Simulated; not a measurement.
**Cd2SeS: one candidate of a structure search**

Where does this trial cell of Cd2SeS go when cell and atoms are let free?

Program: an electronic-structure code. Level of theory: DFT PBE, scalar-relativistic, plane waves, PAW. These are calculated values, not measurements.

### 1 Starting point

The structure is tetragonal, space group P-4m2 (No. 115). Conventional cell: a = 4.169 Å, b = 4.169 Å, c = 5.811 Å, α = 90.00°, β = 90.00°, γ = 90.00°. Cd (site symmetry 2mm) is surrounded by 2 Se at 2.36 Å and 2 S at 2.75 Å. Se (site symmetry -4m2) is surrounded by 4 Cd at 2.36 Å. Around S (site symmetry -4m2) lie 4 Cd at 2.75 Å.

Structure file:

```xyz
4
Lattice="4.1689 0.0000 0.0000 0.0000 4.1689 0.0000 0.0000 0.0000 5.8107" Properties=species:S:1:pos:R:3 pbc="T T T"
Cd    2.0844    0.0000    1.1040
Cd    0.0000    2.0844    4.7066
Se    0.0000    0.0000    0.0000
S     2.0844    2.0844    2.9053
```

Recipe of the guess: species swapped into a database cell of FeCuS2 (P-4m2, No. 115), with S on the Fe sites, Se on the Cu sites and Cd on the S sites. The dimensions are guesses.

### 2 A first look at the guess

The input, input.yaml:

```yaml
crystal:
  lattice:
    - [4.16888995, 0.0, 0.0]
    - [0.0, 4.16888995, 0.0]
    - [0.0, 0.0, 5.81067692]
  atoms:
    - { symbol: Cd, position: [0.5, 0.0, 0.19] }
    - { symbol: Cd, position: [0.0, 0.5, 0.81] }
    - { symbol: Se, position: [0.0, 0.0, 0.0] }
    - { symbol: S, position: [0.5, 0.5, 0.5] }
basis:
  ecutwfc: 420
kpoints:
  mp_grid: { grid: [4, 4, 4] }
hamiltonian:
  xc: pbe
scf:
  occupations: { method: gaussian, width: 0.1 }
  lower_state_search: "off"
output:
  forces: true
  stress: true
  eigenvalues: true
```

Command:

```sh
> dft run input.yaml --threads 1 --pin off --max-ram 2560MiB --backend cpu --events-out ev --progress --plain --runs-dir out
```

Standard output, shortened:

```text
[...]
SCF converged after 7 iterations
Free energy (F): -22880.685766 eV
[...]
E sigma→0 (E₀):  -22880.685766 eV
Entropy (-TS):   -0.000000 eV (-0.000 meV/atom)
Fermi energy:    8.407634 eV
[...]
--- Forces (eV/Å), atoms counted from 1 ---
  atom   1  Cd    -0.00000000     0.00000000     3.95194940
  atom   2  Cd     0.00000000     0.00000000    -3.95194940
  atom   3  Se     0.00000000     0.00000000     0.00000000
  atom   4  S      0.00000000     0.00000000     0.00000000
[...]
--- Stress (GPa, compression-positive) ---
       14.252534       0.000000      -0.000000
        0.000000      14.252534       0.000000
       -0.000000       0.000000       4.700375
  P = ⅓ Tr σ = 11.0685 GPa (110.685 kbar)
--- Band table (eV; the first three rows and the last of 18) ---
[...]
```

It took 9.3 s on 1 thread of Arm Neoverse N1, shared host; peak memory 0.33 GiB.

Read-out: pressure 11.1 GPa, largest force 3.95 eV/Å, gap on this mesh 0.58 eV. A guess like this is first relaxed loosely on the coarse mesh.

### 3 A loose first relaxation

Edit input.yaml of step 2 so:

```diff
@@ -23 +23,6 @@
   eigenvalues: true
+relax:
+  adjacent_minimum: "off"
+  f_tol: 0.04
+  max_steps: 70
+  cell: { stress_tol: 0.4 }
```

Command:

```sh
> dft run input.yaml --threads 1 --pin off --max-ram 2560MiB --backend cpu --events-out ev --progress --plain --runs-dir out
```

Standard output:

```text
Warning: RAYON_NUM_THREADS=1 ignored (pool sized by the plan → 1); use --threads N
Engine: dft, aarch64-unknown-linux-gnu
Pseudopotentials: kind: paw
Pseudopotential: Cd, paw, valence charge 20, recommended cutoff 420 eV (normal), Cd.paw
Pseudopotential: Se, paw, valence charge 16, recommended cutoff 420 eV (normal), Se.paw
Pseudopotential: S, paw, valence charge 6, recommended cutoff 420 eV (normal), S.paw
Functional definition: PBE
  parameter kappa = 0.804
  parameter beta = 0.06672455060314922
  exchange = pbe_x(kappa = kappa, mu = beta*pi^2/3)
  correlation = pbe_c(beta = beta)
Crystal: 4 atoms, lattice volume = 100.987 Å³
Basis set: ecut = 420 eV, 1939 PW (Γ), exchange–correlation on 60×60×80 points (8 copies of the dense FFT grid, shifted against one another)
Bands: 38, of which v1, the nominal top of the filled ones, is band 31 counted from 1 (30 counted from 0)
Symmetry: 8 space group operations
Space group: P-4m2 (ITA 115), of the structure as read, at distance tolerance 4.7e-5 Å
k-points: 18 of 64 (time reversal used)
Non-local potential: Cd, projectors of the file, l = 0: 3, l = 1: 2, l = 2: 2, l = 3: 1
Non-local potential: Se, projectors of the file, l = 0: 2, l = 1: 2, l = 2: 3, l = 3: 1
Non-local potential: S, projectors of the file, l = 0: 2, l = 1: 2, l = 2: 2
PAW form: soft (Blöchl's): semilocal exchange-correlation on the pseudo side does not see the compensation charge
PAW one-centre angular grid: Cd, 590 points (default); XC on 64 Gauss nodes
PAW one-centre angular grid: Se, 590 points (default); XC on 64 Gauss nodes
PAW one-centre angular grid: S, 110 points (default); XC on 64 Gauss nodes
Initial density: superposition of atomic densities (neutral atoms: chi_scale 0, normalization atom), corrected by the library's trained network
Initial wavefunctions: pseudopotential atomic-orbital guess
Functional: x = pbe(κ = 0.804, μ = 0.2195149727645171), c = pbe(β = 0.06672455060314922)
SCF iter   1: F=—  HF=-22880.683307 eV  |F-HF|=—  |Δ(HF+E_count)|=         —  Δρ=1.01e-3  dr2=2.94e-3  ethr=1.77e-3  ⟨swp⟩=6.8  Hψ=2686  notcnv=0
preconditioner: auto → Resta (q_TF=auto, 2.515 Å⁻¹)  ε∞=4.2  [insulator: Δε(μ)=0.612 eV  Ē_g=12.323 eV  σ=0.100 eV  W_gap=1.00  n_scr=28 (ndim 8)  ℏωp=22.2 eV  f_vac=0.151  D(μ)=0.00/eV (n_scr^D=0)  ε∞_Penn≈4.2]
SCF iter   2: F=—  HF=-22880.685417 eV  |F-HF|=—  |Δ(HF+E_count)|=   2.11e-3  Δρ=5.82e-4  dr2=4.41e-4  ethr=4.75e-6  ⟨swp⟩=2.1  Hψ=1137  notcnv=0
SCF iter   3: F=—  HF=-22880.685527 eV  |F-HF|=—  |Δ(HF+E_count)|=   1.10e-4  Δρ=2.68e-4  dr2=1.46e-4  ethr=7.11e-7  ⟨swp⟩=2.6  Hψ=1004  notcnv=0
SCF iter   4: F=—  HF=-22880.685618 eV  |F-HF|=—  |Δ(HF+E_count)|=   9.10e-5  Δρ=9.17e-5  dr2=2.12e-5  ethr=2.36e-7  ⟨swp⟩=2.0  Hψ=923  notcnv=0
SCF iter   5: F=—  HF=-22880.685763 eV  |F-HF|=—  |Δ(HF+E_count)|=   1.45e-4  Δρ=5.45e-5  dr2=3.65e-6  ethr=3.42e-8  ⟨swp⟩=2.1  Hψ=948  notcnv=0
SCF iter   6: F=—  HF=-22880.685766 eV  |F-HF|=—  |Δ(HF+E_count)|=   2.31e-6  Δρ=1.16e-5  dr2=1.77e-7  ethr=5.88e-9  ⟨swp⟩=2.0  Hψ=1064  notcnv=0
SCF iter   7: F=-22880.685766 eV  HF=-22880.685766 eV  |F-HF|=5.14e-9  |Δ(HF+E_count)|=   3.01e-7  Δρ=5.05e-6  dr2=3.49e-8  ethr=1.61e-10  ⟨swp⟩=8.2  Hψ=2983  notcnv=0
SCF 1 converged in 7 iterations: F = -22880.685766 eV  dr2 = 3.49e-8
relax step   1: F+E_penalty+E_count = -22880.68576590 eV  Δ(F+E_penalty+E_count) = +0.000e0 eV  max|allowed force component| = 3.952e0 eV/Å  Δτ_max = 0.0000 Å  P = +11.068 GPa  Ω = 100.987 Å³  (7 SCF iters, dr2 threshold 1.00e-7 eV, accepted)
Crystal: 4 atoms, lattice volume = 105.040 Å³
Basis set: ecut = 420 eV, 2027 PW (Γ), exchange–correlation on 60×60×80 points (8 copies of the dense FFT grid, shifted against one another)
Initial density: handed on by an earlier stage of this run
Initial wavefunctions: those handed on with the density
iter 1 solved again at ethr=2.61e-4 eV; its pass at ethr=3.10e-3 eV (dr2=1.62e-1 eV) is discarded
SCF iter   1: F=—  HF=-22882.124802 eV  |F-HF|=—  |Δ(HF+E_count)|=         —  Δρ=1.48e-2  dr2=1.66e-1  ethr=2.61e-4  ⟨swp⟩=1.0  Hψ=3334  notcnv=0
preconditioner: auto → Resta (q_TF=auto, 2.499 Å⁻¹)  ε∞=4.2  [insulator: Δε(μ)=0.757 eV  Ē_g=12.141 eV  σ=0.100 eV  W_gap=1.00  n_scr=28 (ndim 8)  ℏωp=21.7 eV  f_vac=0.170  D(μ)=0.00/eV (n_scr^D=0)  ε∞_Penn≈4.2]
SCF iter   2: F=—  HF=-22882.078005 eV  |F-HF|=—  |Δ(HF+E_count)|=   4.68e-2  Δρ=6.62e-3  dr2=2.76e-2  ethr=2.61e-4  ⟨swp⟩=2.0  Hψ=1090  notcnv=0
SCF iter   3: F=—  HF=-22882.072751 eV  |F-HF|=—  |Δ(HF+E_count)|=   5.25e-3  Δρ=1.93e-3  dr2=4.51e-3  ethr=4.46e-5  ⟨swp⟩=2.0  Hψ=998  notcnv=0
SCF iter   4: F=—  HF=-22882.072734 eV  |F-HF|=—  |Δ(HF+E_count)|=   1.65e-5  Δρ=5.46e-4  dr2=6.25e-4  ethr=7.28e-6  ⟨swp⟩=2.2  Hψ=928  notcnv=0
SCF iter   5: F=—  HF=-22882.072856 eV  |F-HF|=—  |Δ(HF+E_count)|=   1.21e-4  Δρ=1.88e-4  dr2=4.34e-5  ethr=1.01e-6  ⟨swp⟩=2.0  Hψ=980  notcnv=0
SCF iter   6: F=—  HF=-22882.073076 eV  |F-HF|=—  |Δ(HF+E_count)|=   2.20e-4  Δρ=7.45e-5  dr2=7.87e-6  ethr=7.00e-8  ⟨swp⟩=2.0  Hψ=1102  notcnv=0
SCF iter   7: F=—  HF=-22882.073080 eV  |F-HF|=—  |Δ(HF+E_count)|=   4.25e-6  Δρ=2.10e-5  dr2=8.03e-7  ethr=1.27e-8  ⟨swp⟩=2.0  Hψ=1064  notcnv=0
SCF iter   8: F=-22882.073081 eV  HF=-22882.073081 eV  |F-HF|=4.36e-8  |Δ(HF+E_count)|=   1.45e-6  Δρ=8.52e-6  dr2=1.25e-7  ethr=6.45e-10  ⟨swp⟩=8.2  Hψ=3037  notcnv=0
SCF 2 converged in 8 iterations: F = -22882.073081 eV  dr2 = 1.25e-7
relax step   2: F+E_penalty+E_count = -22882.07308127 eV  Δ(F+E_penalty+E_count) = -1.387e0 eV  max|allowed force component| = 1.937e0 eV/Å  Δτ_max = 0.1981 Å  P = +4.627 GPa  Ω = 105.040 Å³  energy of the carried Pulay correction = -9.328e-4 eV  (8 SCF iters, dr2 threshold 4.00e-7 eV, accepted)
Crystal: 4 atoms, lattice volume = 107.593 Å³
Basis set: ecut = 420 eV, 2101 PW (Γ), exchange–correlation on 60×60×80 points (8 copies of the dense FFT grid, shifted against one another)
iter 1 solved again at ethr=2.27e-4 eV; its pass at ethr=3.10e-3 eV (dr2=1.41e-1 eV) is discarded
SCF iter   1: F=—  HF=-22882.585622 eV  |F-HF|=—  |Δ(HF+E_count)|=         —  Δρ=1.39e-2  dr2=1.40e-1  ethr=2.27e-4  ⟨swp⟩=1.0  Hψ=3347  notcnv=0
preconditioner: auto → Resta (q_TF=auto, 2.489 Å⁻¹)  ε∞=4.2  [insulator: Δε(μ)=0.826 eV  Ē_g=11.933 eV  σ=0.100 eV  W_gap=1.00  n_scr=28 (ndim 8)  ℏωp=21.5 eV  f_vac=0.177  D(μ)=0.00/eV (n_scr^D=0)  ε∞_Penn≈4.2]
SCF iter   2: F=—  HF=-22882.547276 eV  |F-HF|=—  |Δ(HF+E_count)|=   3.83e-2  Δρ=6.52e-3  dr2=2.67e-2  ethr=2.26e-4  ⟨swp⟩=2.1  Hψ=1077  notcnv=0
SCF iter   3: F=—  HF=-22882.543022 eV  |F-HF|=—  |Δ(HF+E_count)|=   4.25e-3  Δρ=1.65e-3  dr2=3.88e-3  ethr=4.31e-5  ⟨swp⟩=2.1  Hψ=941  notcnv=0
SCF iter   4: F=—  HF=-22882.543219 eV  |F-HF|=—  |Δ(HF+E_count)|=   1.96e-4  Δρ=5.78e-4  dr2=6.65e-4  ethr=6.27e-6  ⟨swp⟩=2.0  Hψ=1082  notcnv=0
SCF iter   5: F=—  HF=-22882.543239 eV  |F-HF|=—  |Δ(HF+E_count)|=   2.01e-5  Δρ=2.37e-4  dr2=7.56e-5  ethr=1.07e-6  ⟨swp⟩=2.0  Hψ=1151  notcnv=0  defer=1
SCF iter   6: F=—  HF=-22882.543419 eV  |F-HF|=—  |Δ(HF+E_count)|=   1.80e-4  Δρ=1.13e-4  dr2=1.52e-5  ethr=1.22e-7  ⟨swp⟩=2.0  Hψ=1122  notcnv=0  defer=1
SCF iter   7: F=—  HF=-22882.543438 eV  |F-HF|=—  |Δ(HF+E_count)|=   1.97e-5  Δρ=3.36e-5  dr2=1.51e-6  ethr=2.44e-8  ⟨swp⟩=2.0  Hψ=1112  notcnv=0  defer=1
SCF iter   8: F=-22882.543441 eV  HF=-22882.543441 eV  |F-HF|=3.10e-7  |Δ(HF+E_count)|=   2.39e-6  Δρ=1.23e-5  dr2=2.60e-7  ethr=6.45e-10  ⟨swp⟩=7.8  Hψ=3146  notcnv=0
SCF 3 converged in 8 iterations: F = -22882.543441 eV  dr2 = 2.60e-7
relax step   3: F+E_penalty+E_count = -22882.54344102 eV  Δ(F+E_penalty+E_count) = -4.704e-1 eV  max|allowed force component| = 2.544e-1 eV/Å  Δτ_max = 0.1923 Å  P = +1.907 GPa  Ω = 107.593 Å³  energy of the carried Pulay correction = -1.501e-3 eV  (8 SCF iters, dr2 threshold 4.00e-7 eV, accepted)
Crystal: 4 atoms, lattice volume = 111.004 Å³
Basis set: ecut = 420 eV, 2165 PW (Γ), exchange–correlation on 60×60×80 points (8 copies of the dense FFT grid, shifted against one another)
iter 1 solved again at ethr=7.77e-6 eV; its pass at ethr=3.10e-3 eV (dr2=4.82e-3 eV) is discarded
SCF iter   1: F=—  HF=-22882.571986 eV  |F-HF|=—  |Δ(HF+E_count)|=         —  Δρ=2.00e-3  dr2=4.77e-3  ethr=7.77e-6  ⟨swp⟩=2.0  Hψ=3583  notcnv=0
preconditioner: auto → Resta (q_TF=auto, 2.476 Å⁻¹)  ε∞=4.3  [insulator: Δε(μ)=0.720 eV  Ē_g=11.725 eV  σ=0.100 eV  W_gap=1.00  n_scr=28 (ndim 8)  ℏωp=21.1 eV  f_vac=0.184  D(μ)=0.00/eV (n_scr^D=0)  ε∞_Penn≈4.3]
SCF iter   2: F=—  HF=-22882.570781 eV  |F-HF|=—  |Δ(HF+E_count)|=   1.20e-3  Δρ=9.84e-4  dr2=9.19e-4  ethr=7.69e-6  ⟨swp⟩=2.1  Hψ=776  notcnv=0
SCF iter   3: F=—  HF=-22882.570642 eV  |F-HF|=—  |Δ(HF+E_count)|=   1.39e-4  Δρ=2.78e-4  dr2=1.45e-4  ethr=1.48e-6  ⟨swp⟩=2.0  Hψ=1084  notcnv=0
SCF iter   4: F=—  HF=-22882.570738 eV  |F-HF|=—  |Δ(HF+E_count)|=   9.65e-5  Δρ=9.58e-5  dr2=2.30e-5  ethr=2.34e-7  ⟨swp⟩=2.0  Hψ=1111  notcnv=0
SCF iter   5: F=—  HF=-22882.570746 eV  |F-HF|=—  |Δ(HF+E_count)|=   8.05e-6  Δρ=4.54e-5  dr2=2.25e-6  ethr=3.71e-8  ⟨swp⟩=2.0  Hψ=1121  notcnv=0
SCF iter   6: F=-22882.570751 eV  HF=-22882.570750 eV  |F-HF|=6.85e-7  |Δ(HF+E_count)|=   3.75e-6  Δρ=1.54e-5  dr2=3.61e-7  ethr=6.45e-10  ⟨swp⟩=7.0  Hψ=3086  notcnv=0
SCF 4 converged in 6 iterations: F = -22882.570751 eV  dr2 = 3.61e-7
relax step   4: F+E_penalty+E_count = -22882.57075067 eV  Δ(F+E_penalty+E_count) = -2.731e-2 eV  max|allowed force component| = 3.390e-2 eV/Å  Δτ_max = 0.0233 Å  P = +0.198 GPa  Ω = 111.004 Å³  energy of the carried Pulay correction = -2.239e-3 eV  (6 SCF iters, dr2 threshold 4.00e-7 eV, accepted)
Basis set: ecut = 420 eV, 2165 PW (Γ), exchange–correlation on 60×60×90 points (8 copies of the dense FFT grid, shifted against one another)
Initial wavefunctions: pseudopotential atomic-orbital guess (no wavefunctions were taken with the density)
iter 1 solved again at ethr=1.48e-7 eV; its pass at ethr=3.10e-3 eV (dr2=9.15e-5 eV) is discarded
SCF iter   1: F=—  HF=-22882.561258 eV  |F-HF|=—  |Δ(HF+E_count)|=         —  Δρ=6.04e-4  dr2=1.61e-5  ethr=1.48e-7  ⟨swp⟩=3.0  Hψ=4343  notcnv=0
preconditioner: auto → Resta (q_TF=auto, 2.476 Å⁻¹)  ε∞=4.2  [insulator: Δε(μ)=0.709 eV  Ē_g=11.733 eV  σ=0.100 eV  W_gap=1.00  n_scr=28 (ndim 8)  ℏωp=21.1 eV  f_vac=0.182  D(μ)=0.00/eV (n_scr^D=0)  ε∞_Penn≈4.2]
SCF iter   2: F=—  HF=-22882.569626 eV  |F-HF|=—  |Δ(HF+E_count)|=   8.37e-3  Δρ=3.03e-4  dr2=3.80e-6  ethr=2.60e-8  ⟨swp⟩=2.0  Hψ=1006  notcnv=0
SCF iter   3: F=—  HF=-22882.572470 eV  |F-HF|=—  |Δ(HF+E_count)|=   2.84e-3  Δρ=5.70e-5  dr2=2.97e-7  ethr=6.13e-9  ⟨swp⟩=2.0  Hψ=1002  notcnv=0
SCF iter   4: F=—  HF=-22882.572566 eV  |F-HF|=—  |Δ(HF+E_count)|=   9.61e-5  Δρ=6.07e-6  dr2=5.03e-8  ethr=4.79e-10  ⟨swp⟩=2.2  Hψ=1005  notcnv=0
SCF iter   5: F=—  HF=-22882.572567 eV  |F-HF|=—  |Δ(HF+E_count)|=   4.19e-7  Δρ=1.95e-6  dr2=9.56e-9  ethr=8.11e-11  ⟨swp⟩=2.0  Hψ=1003  notcnv=0
SCF iter   6: F=-22882.572567 eV  HF=-22882.572567 eV  |F-HF|=2.84e-10  |Δ(HF+E_count)|=   2.65e-8  Δρ=1.08e-6  dr2=1.75e-9  ethr=4.13e-12  ⟨swp⟩=4.3  Hψ=2300  notcnv=0
SCF 5 converged in 6 iterations: F = -22882.572567 eV  dr2 = 1.75e-9
relax step   5: F+E_penalty+E_count = -22882.57256663 eV  Δ(F+E_penalty+E_count) = -1.816e-3 eV  max|allowed force component| = 3.394e-2 eV/Å  Δτ_max = 0.0000 Å  P = +0.185 GPa  Ω = 111.004 Å³  stress off target by 2.83e-1 GPa  SCF on the basis re-selected at this cell (its energy is not comparable with the rows above)  (6 SCF iters)
basis re-selected at this cell: Δ(F+E_penalty+E_count) = -1.816e-3 eV, ΔP = -0.014 GPa vs the last step (what re-selecting the basis moved, of the pressure what is left beyond the Pulay correction that the steps carried, after the strain that the cell walked since its last selection, with what the two solves' SCF thresholds leave and, on support functions, any second-order correction that the steps lacked; it is no measure of the basis error at this ecutwfc). The dense FFT grid was sized anew with the basis: this SCF ran on 30×30×45 points, the steps before it on 30×30×40, so part of this shift can come from that change (see relax.cell in the input reference). This SCF's stress stands 2.83e-1 GPa from its target on what of the cell is left free (relax.cell.stress_tol is 4.00e-1 GPa) and its largest allowed force component is 3.39e-2 eV/Å (relax.f_tol is 4.00e-2 eV/Å): within both
SCF converged after 6 iterations
Free energy (F): -22882.572567 eV
Harris-Foulkes:  -22882.572567 eV  (|F-HF|=2.84e-10)
Internal energy: -22882.572567 eV  (E = F + TS)
E sigma→0 (E₀):  -22882.572567 eV
Fermi energy:    6.954720 eV
--- Per-component energies (eV) ---
  E_band       = -1430.907087
  E_kinetic    = 1233.830176
  E_local      = -10699.892686  (includes V_loc(G=0)·N_el)
  E_nonlocal   = -500.022899
  E_hartree    = 5015.006394
  E_xc         = -553.993081
  E_vxc        = -627.742346  (∫ρ·V_xc dr)
  E_paw        = -10678.745278  (= ΣΔE_a)
  E_vpaw       = -867.091873  (= ΣTr[D̂ρ^β])
  E_aug_tail   = -0.000596  (compensation charges beyond the density's cutoff)
  E_ewald      = -6698.754598
  E_smearing   = -0.000000  (= −TS)
  E_closure    = -0.000000  (closes the sum)
  Σ components = -22882.572567   (vs F -22882.572567, Δ=0.00e0)
--- Forces (eV/Å), atoms counted from 1 ---
  atom   1  Cd     0.00000000     0.00000000     0.03394188
  atom   2  Cd     0.00000000     0.00000000    -0.03394188
  atom   3  Se    -0.00000000    -0.00000000    -0.00000000
  atom   4  S     -0.00000000    -0.00000000    -0.00000000
  max |Σ_I F_I| component: 5.55e-17 eV/Å
--- Stress (GPa, compression-positive) ---
        0.283224       0.000000       0.000000
        0.000000       0.283224       0.000000
        0.000000       0.000000      -0.012937
  P = ⅓ Tr σ = 0.1845 GPa (1.845 kbar)
--- Band table (eV; the first three rows and the last of 18) ---
  k-point 0: bands = ["-94.8422", "-94.8422", "-55.9236", "-55.9236", "-55.9123", "-55.9119", "-55.9015", "-55.9015", "-39.8395", "-39.8376", "-39.8376", "-39.8224", "-39.8195", "-5.6508", "-5.1746", "-1.1287", "-1.1272", "-1.1272", "-0.9405", "-0.8650", "-0.8650", "-0.7647", "-0.7607", "-0.6986", "-0.4053", "2.7230", "4.8415", "4.8415", "6.5255", "6.5974", "6.5974", "7.3026", "10.0046", "10.5757", "12.7873", "12.7873", "12.7963", "15.4447"]
  k-point 1: bands = ["-94.8422", "-94.8422", "-55.9236", "-55.9236", "-55.9122", "-55.9120", "-55.9015", "-55.9015", "-39.8395", "-39.8376", "-39.8376", "-39.8224", "-39.8195", "-5.5841", "-5.2402", "-1.0942", "-1.0942", "-1.0864", "-0.9302", "-0.9072", "-0.9072", "-0.7774", "-0.7527", "-0.7067", "-0.5709", "3.1613", "5.0387", "5.0387", "5.4201", "6.3149", "6.3149", "8.5182", "10.1833", "10.6264", "12.1320", "13.2263", "13.2263", "14.8291"]
  k-point 2: bands = ["-94.8422", "-94.8422", "-55.9236", "-55.9236", "-55.9122", "-55.9120", "-55.9015", "-55.9015", "-39.8395", "-39.8376", "-39.8376", "-39.8224", "-39.8195", "-5.4583", "-5.3648", "-1.0247", "-1.0247", "-0.9857", "-0.9857", "-0.9790", "-0.9555", "-0.7989", "-0.7418", "-0.7392", "-0.7202", "4.1436", "4.1984", "5.3877", "5.3877", "5.8864", "5.8864", "9.8200", "9.8712", "11.0604", "11.1914", "14.2586", "14.2586", "14.4001"]
  k-point 17: bands = ["-94.8422", "-94.8422", "-55.9237", "-55.9237", "-55.9121", "-55.9121", "-55.9018", "-55.9016", "-39.8394", "-39.8377", "-39.8377", "-39.8223", "-39.8195", "-5.2129", "-5.1362", "-0.9720", "-0.9422", "-0.9422", "-0.9077", "-0.7922", "-0.7922", "-0.7547", "-0.7547", "-0.2943", "-0.2547", "2.8407", "2.8407", "4.4429", "4.5208", "4.5208", "4.5979", "11.5111", "11.5111", "11.8016", "11.9068", "13.1799", "13.3088", "14.3695"]
--- Relaxed structure (4 steps of the walk, 4 accepted, 1 SCFs on fresh bases) ---
  F+E_penalty+E_count = -22882.57256663 eV   max|allowed force component| = 3.394e-2 eV/Å   (the final SCF, on the basis selected at the relaxed cell)
  cell:  # Å, volume = 111.0044 Å³
    - [4.270496106981391, 0.0, -5.517237735569299e-33]
    - [0.0, 4.270496106981391, 0.0]
    - [-7.690029325966158e-33, 0.0, 6.086720199760789]
  atoms:
    - { symbol: Cd, position: [0.5, 0.0, 0.26120958646883713] }
    - { symbol: Cd, position: [2.7718600886366444e-34, 0.5, 0.7387904135311628] }
    - { symbol: Se, position: [5.820906186136954e-33, 0.0, 1.044892402298427e-18] }
    - { symbol: S, position: [0.5, 0.5, 0.49999999999999994] }
```

It took 60 s on 1 thread of Arm Neoverse N1, shared host; peak memory 0.37 GiB.

Relaxation path:

| step | energy from step 1 (eV/cell) | largest force component (eV/Å) | pressure (GPa) | volume (Å³) |
| --- | --- | --- | --- | --- |
| 1 | 0.0000 | 3.9519 | 11.07 | 100.99 |
| 2 | -1.3873 | 1.9366 | 4.63 | 105.04 |
| 3 | -1.8577 | 0.2544 | 1.91 | 107.59 |
| 4 | -1.8850 | 0.0339 | 0.20 | 111.00 |
| 5 | -1.8868 | 0.0339 | 0.18 | 111.00 |

Step 1 is the start. Step 5 repeats the geometry before it on a plane-wave basis chosen anew for that cell, so its energy need not be comparable with the rows above.

|  | before | after | change |
| --- | --- | --- | --- |
| a (Å) | 4.169 | 4.270 | +2.4 % |
| b (Å) | 4.169 | 4.270 | +2.4 % |
| c (Å) | 5.811 | 6.087 | +4.8 % |
| volume (Å³/atom) | 25.25 | 27.75 | +9.9 % |
| shortest distance (Å) | 2.359 | 2.583 | +9.5 % |
| space group (0.01 Å) | P-4m2 | P-4m2 | same |

The run keeps the 8 symmetry operations of the start, so it could not have lowered the symmetry.

(Part 1 of 2 ends here.)
